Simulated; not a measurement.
# O started at a bond centre in perovskite SrZrO3, 41 atoms, charge 0

Wanted: geometry and frontier levels of the defect cell, compared across PBEsol, HSE06 and r²SCAN.

All numbers are computed with an electronic-structure code (PAW, plane waves).

### Step 1. The system as built

41 atoms (8 Sr, 8 Zr, 25 O); a = 8.260 Å, b = 8.260 Å, c = 8.260 Å, α = 90.00°, β = 90.00°, γ = 90.00°. All atoms were shaken off their sites by about 0.02 Å along each axis. Defect site 1: (0.375, 0.375, 0.500).

The runs, in order: (2) PBEsol relaxation at the single k point (¼, ¼, ¼), on 7 threads of Arm Neoverse-V2; (3) HSE06 single point at the single k point (¼, ¼, ¼), on 7 threads of Arm Neoverse-V2; (4) r²SCAN single point at the single k point (¼, ¼, ¼), on 7 threads of Arm Neoverse-V2.

### Step 2. Relaxing the atoms with PBEsol

in.yaml

```yaml
crystal:
  lattice:
    - [8.260000, 0.000000, 0.000000]
    - [0.000000, 8.260000, 0.000000]
    - [0.000000, 0.000000, 8.260000]
  atoms:
    - { symbol: Sr, position: [0.004089, 0.999875, 0.999338] }
    - { symbol: Sr, position: [0.998904, 0.992090, 0.500272] }
    - { symbol: Sr, position: [0.997246, 0.496886, 0.003886] }
    - { symbol: Sr, position: [0.999737, 0.495920, 0.502479] }
    - { symbol: Sr, position: [0.499383, 0.002766, 0.003076] }
    - { symbol: Sr, position: [0.500179, 0.998073, 0.499877] }
    - { symbol: Sr, position: [0.499470, 0.505464, 0.000146] }
    - { symbol: Sr, position: [0.537262, 0.538156, 0.498642] }
    - { symbol: Zr, position: [0.252402, 0.248276, 0.252320] }
    - { symbol: Zr, position: [0.249199, 0.251639, 0.749965] }
    - { symbol: Zr, position: [0.254826, 0.747838, 0.248436] }
    - { symbol: Zr, position: [0.245719, 0.751271, 0.748005] }
    - { symbol: Zr, position: [0.747950, 0.249641, 0.251686] }
    - { symbol: Zr, position: [0.748254, 0.245004, 0.751759] }
    - { symbol: Zr, position: [0.750732, 0.750605, 0.249277] }
    - { symbol: Zr, position: [0.747394, 0.748302, 0.750304] }
    - { symbol: O, position: [0.245299, 0.251189, 0.002503] }
    - { symbol: O, position: [0.218232, 0.214808, 0.500746] }
    - { symbol: O, position: [0.245570, 0.749947, 0.003969] }
    - { symbol: O, position: [0.249926, 0.747906, 0.504187] }
    - { symbol: O, position: [0.748633, 0.248098, 0.001566] }
    - { symbol: O, position: [0.748837, 0.249112, 0.502679] }
    - { symbol: O, position: [0.751872, 0.749277, 0.003916] }
    - { symbol: O, position: [0.747311, 0.747535, 0.496291] }
    - { symbol: O, position: [0.997137, 0.249998, 0.249444] }
    - { symbol: O, position: [0.000172, 0.251888, 0.747755] }
    - { symbol: O, position: [0.004112, 0.748686, 0.249298] }
    - { symbol: O, position: [0.998835, 0.752239, 0.751933] }
    - { symbol: O, position: [0.499015, 0.248545, 0.248898] }
    - { symbol: O, position: [0.500679, 0.251105, 0.751088] }
    - { symbol: O, position: [0.498215, 0.749839, 0.250887] }
    - { symbol: O, position: [0.496447, 0.751331, 0.747416] }
    - { symbol: O, position: [0.253872, 0.997512, 0.254604] }
    - { symbol: O, position: [0.252852, 0.001398, 0.749099] }
    - { symbol: O, position: [0.250307, 0.499360, 0.251950] }
    - { symbol: O, position: [0.254736, 0.498422, 0.748064] }
    - { symbol: O, position: [0.748832, 0.002274, 0.250000] }
    - { symbol: O, position: [0.752258, 0.998560, 0.750201] }
    - { symbol: O, position: [0.748512, 0.500959, 0.252801] }
    - { symbol: O, position: [0.748923, 0.497035, 0.749349] }
    - { symbol: O, position: [0.373306, 0.376869, 0.504956] }
  symmetry: { detect: false }
kpoints:
  mp_grid: { grid: [1, 1, 1], shift: [0.25, 0.25, 0.25] }
hamiltonian:
  xc: pbesol
scf:
  occupations: { method: fermi_dirac, width: 0.01 }
relax:
  f_tol: 0.03
  max_steps: 80
  escape_saddle: false
  adjacent_minimum: "off"
output:
  forces: true
  eigenvalues: true
  populations: true
```

Run with:

```bash
> dft run in.yaml --threads 7 --pin off --max-ram 13300MiB --runs-dir r --events-out ev --progress --plain
```

From the report of the run (the log itself wasn't saved):

| item | value |
| --- | --- |
| plane waves | 11067 |
| k points | 1 |
| bands | 204 |
| electrons | 326 |
| SCF iterations of the last step | 7 |
| free energy (eV) | -75058.2242 |
| E at zero smearing (eV) | -75058.2242 |
| Fermi energy (eV) | 10.917 |
| largest force (eV/Å) | 0.012 on atom 18 |

It took 59 s on 7 threads of Arm Neoverse-V2, shared host; peak memory 1.2 GiB.

Recorded steps of the relaxation:

| accepted step | energy change (eV) | largest force component (eV/Å) | SCF cycles |
| --- | --- | --- | --- |
| 1 | 0.000 | 5.564 | 6 |
| 2 | -2.060 | 4.475 | 6 |
| 3 | -3.023 | 0.848 | 6 |
| 4 | -3.570 | 0.511 | 6 |
| 5 | -4.137 | 1.007 | 6 |
| 6 | -4.675 | 1.390 | 6 |
| 7 | -5.332 | 0.784 | 6 |
| 8 | -5.606 | 0.281 | 6 |
| 9 | -5.630 | 0.096 | 6 |
| 10 | -5.637 | 0.052 | 7 |
| 11 | -5.647 | 0.048 | 7 |
| 12 | -5.656 | 0.047 | 7 |
| 13 | -5.664 | 0.046 | 6 |
| 14 | -5.665 | 0.122 | 6 |
| 15 | -5.673 | 0.010 | 6 |
| 16 | -5.673 | 0.010 | 7 |

Largest shifts, less the median shift:

| atom | shift (Å) | dx | dy | dz |
| --- | --- | --- | --- | --- |
| O41 | 0.978 | -0.861 | -0.463 | -0.038 |
| O18 | 0.728 | 0.433 | -0.585 | 0.026 |
| O34 | 0.518 | -0.331 | -0.024 | 0.397 |
| O33 | 0.483 | 0.230 | 0.036 | -0.424 |
| O27 | 0.472 | -0.060 | 0.267 | -0.385 |
| O19 | 0.469 | 0.430 | -0.185 | -0.027 |
| O23 | 0.453 | -0.361 | -0.273 | -0.032 |
| O25 | 0.447 | 0.011 | -0.353 | 0.275 |

The shell about the placed atom O41 (Å):

| atom | before (Å) | after (Å) | own shift (Å) |
| --- | --- | --- | --- |
| O18 | 1.853 | 1.461 | 0.726 |
| Zr9 | 2.546 | 2.186 | 0.072 |
| Zr10 | 2.493 | 2.209 | 0.059 |
| Sr8 | 1.900 | 2.519 | 0.326 |
| O36 | 2.449 | 2.552 | 0.344 |
| O35 | 2.534 | 2.612 | 0.395 |
| Sr4 | 3.239 | 2.704 | 0.175 |
| O26 | 3.819 | 2.833 | 0.390 |

Top filled level 8.934 eV, lowest empty level 12.901 eV: 3.97 eV apart at the single k point (¼, ¼, ¼).

### Step 3. HSE06 on the final geometry

in.yaml

```yaml
crystal:
  lattice:
    - [8.260000, 0.000000, 0.000000]
    - [0.000000, 8.260000, 0.000000]
    - [0.000000, 0.000000, 8.260000]
  atoms:
    - { symbol: Sr, position: [0.003832, 0.021016, 0.012809] }
    - { symbol: Sr, position: [0.994664, 0.009013, 0.519202] }
    - { symbol: Sr, position: [0.004848, 0.512856, 0.014504] }
    - { symbol: Sr, position: [0.006966, 0.515422, 0.506658] }
    - { symbol: Sr, position: [0.498279, 0.982116, 0.988011] }
    - { symbol: Sr, position: [0.523065, 0.980273, 0.482253] }
    - { symbol: Sr, position: [0.496217, 0.495711, 0.987169] }
    - { symbol: Sr, position: [0.517789, 0.504004, 0.495818] }
    - { symbol: Zr, position: [0.250310, 0.253403, 0.245657] }
    - { symbol: Zr, position: [0.251554, 0.251317, 0.756685] }
    - { symbol: Zr, position: [0.251640, 0.755939, 0.246874] }
    - { symbol: Zr, position: [0.254029, 0.753389, 0.752417] }
    - { symbol: Zr, position: [0.751337, 0.252996, 0.251904] }
    - { symbol: Zr, position: [0.752407, 0.251919, 0.752721] }
    - { symbol: Zr, position: [0.754491, 0.752287, 0.246464] }
    - { symbol: Zr, position: [0.755534, 0.750933, 0.752650] }
    - { symbol: O, position: [0.210430, 0.281979, 0.001142] }
    - { symbol: O, position: [0.273645, 0.146705, 0.503565] }
    - { symbol: O, position: [0.300540, 0.730248, 0.000395] }
    - { symbol: O, position: [0.212683, 0.778366, 0.499957] }
    - { symbol: O, position: [0.790865, 0.283318, 0.002577] }
    - { symbol: O, position: [0.716827, 0.218600, 0.502096] }
    - { symbol: O, position: [0.711122, 0.718969, 0.999664] }
    - { symbol: O, position: [0.786383, 0.781828, 0.499773] }
    - { symbol: O, position: [0.001346, 0.209971, 0.282326] }
    - { symbol: O, position: [0.003105, 0.276685, 0.707694] }
    - { symbol: O, position: [0.999803, 0.783664, 0.202340] }
    - { symbol: O, position: [0.003032, 0.707973, 0.777261] }
    - { symbol: O, position: [0.499252, 0.296978, 0.230300] }
    - { symbol: O, position: [0.501048, 0.223827, 0.792393] }
    - { symbol: O, position: [0.502350, 0.728022, 0.294668] }
    - { symbol: O, position: [0.505248, 0.792898, 0.716626] }
    - { symbol: O, position: [0.284602, 0.004549, 0.202954] }
    - { symbol: O, position: [0.215734, 0.001166, 0.796855] }
    - { symbol: O, position: [0.203598, 0.509490, 0.253609] }
    - { symbol: O, position: [0.295516, 0.506641, 0.747705] }
    - { symbol: O, position: [0.712819, 0.002489, 0.220563] }
    - { symbol: O, position: [0.790952, 0.001247, 0.781124] }
    - { symbol: O, position: [0.788337, 0.503049, 0.285676] }
    - { symbol: O, position: [0.718383, 0.500956, 0.720035] }
    - { symbol: O, position: [0.272054, 0.323488, 0.499976] }
  symmetry: { detect: false }
kpoints:
  mp_grid: { grid: [1, 1, 1], shift: [0.25, 0.25, 0.25] }
hamiltonian:
  xc: hse06
scf:
  occupations: { method: fermi_dirac, width: 0.01 }
output:
  forces: true
  eigenvalues: true
  populations: true
  eigenstates: { kpoints: [[0.25, 0.25, 0.25]], e_range: [-6.0, 6.0], localisation: true }
```

Run with:

```bash
> dft run in.yaml --threads 7 --pin off --max-ram 13300MiB --runs-dir r --events-out ev --progress --plain
```

From the report of the run (the log itself wasn't saved):

| item | value |
| --- | --- |
| plane waves | 11067 |
| k points | 1 |
| bands | 204 |
| electrons | 326 |
| SCF iterations | 16 |
| outer exchange loops | 2 |
| free energy (eV) | -76115.1684 |
| E at zero smearing (eV) | -76115.1684 |
| Fermi energy (eV) | 10.825 |
| largest force (eV/Å) | 0.633 on atom 41 |

Run time: 87 s. Hardware: 7 threads of Arm Neoverse-V2, shared host; peak memory 2.5 GiB.

Top filled level 7.998 eV, lowest empty level 13.651 eV: 5.65 eV apart at the single k point (¼, ¼, ¼).

Frontier states and how far they spread:

| level (eV) | spin | filling | atoms sharing it | main element | its share | largest atom |
| --- | --- | --- | --- | --- | --- | --- |
| -0.28 | both | 2.00 | 17.9 | O | 0.95 | – |
| -0.19 | both | 2.00 | 16.6 | O | 0.96 | O36 (0.11) |
| 0.00 | both | 2.00 | 6.9 | O | 0.96 | O36 (0.24) |
| 5.65 | both | 0.00 | 16.0 | Zr | 0.60 | Zr13 (0.12) |
| 5.76 | both | 0.00 | 17.1 | Zr | 0.61 | Zr13 (0.11) |
| 5.84 | both | 0.00 | 15.5 | Zr | 0.62 | Zr14 (0.13) |
| 5.90 | both | 0.00 | 15.2 | Zr | 0.64 | Zr15 (0.13) |
| 5.93 | both | 0.00 | 18.5 | Zr | 0.61 | Zr15 (0.10) |

The largest force by HSE06 is 0.63 eV/Å, on O41: the geometry is not this level's minimum.

### Step 4. r²SCAN single point

Changes to in.yaml since step 3:

```diff
@@ -51,3 +51,3 @@
 hamiltonian:
-  xc: hse06
+  xc: r2scan
 scf:
```

Run with:

```bash
> dft run in.yaml --threads 7 --pin off --max-ram 13300MiB --runs-dir r --events-out ev --progress --plain
```

From the report of the run (the log itself wasn't saved):

| item | value |
| --- | --- |
| plane waves | 14243 |
| k points | 1 |
| bands | 204 |
| electrons | 326 |
| SCF iterations | 9 |
| free energy (eV) | -76293.6462 |
| E at zero smearing (eV) | -76293.6462 |
| Fermi energy (eV) | 11.029 |
| largest force (eV/Å) | 0.089 on atom 18 |

Run time: 19 s. Hardware: 7 threads of Arm Neoverse-V2, shared host; peak memory 2.1 GiB.

Spacing of the frontier levels at the single k point (¼, ¼, ¼): 4.54 eV (8.758 to 13.300 eV).

Frontier states and how far they spread:

| level (eV) | spin | filling | atoms sharing it | main element | its share | largest atom |
| --- | --- | --- | --- | --- | --- | --- |
| -0.29 | both | 2.00 | 19.0 | O | 0.95 | – |
| -0.22 | both | 2.00 | 16.6 | O | 0.96 | O36 (0.11) |
| 0.00 | both | 2.00 | 6.8 | O | 0.96 | O36 (0.24) |
| 4.54 | both | 0.00 | 15.5 | Zr | 0.58 | Zr9 (0.13) |
| 4.64 | both | 0.00 | 12.7 | O | 0.54 | O41 (0.17) |
| 4.68 | both | 0.00 | 17.9 | Zr | 0.48 | – |
| 4.74 | both | 0.00 | 14.7 | Zr | 0.62 | Zr14 (0.14) |
| 4.79 | both | 0.00 | 13.3 | Zr | 0.65 | Zr15 (0.14) |

Forces by r²SCAN reach 0.09 eV/Å at most on these atoms (on O18).

### Step 5. Outcome

| level | time | top filled to lowest empty (eV) |
| --- | --- | --- |
| PBEsol, relaxation | 59 s (7 CPU threads) | 3.97 |
| HSE06 | 87 s (7 CPU threads) | 5.65 |
| r²SCAN | 19 s (7 CPU threads) | 4.54 |

| quantity | value |
| --- | --- |
| relaxation | 16 recorded steps, 5.67 eV gained |
| largest shift | 0.98 Å (O41) |

**What this shows.** Relaxation gains 5.67 eV, with shifts up to 0.98 Å (O41). At the same k points, PBEsol gives a spacing 1.69 eV smaller and r²SCAN gives a spacing 1.11 eV smaller than the 5.65 eV of HSE06. In a defect cell this spacing can involve defect levels, so it need not be the gap. The price of HSE06 is about 4.6 times the time of r²SCAN here.
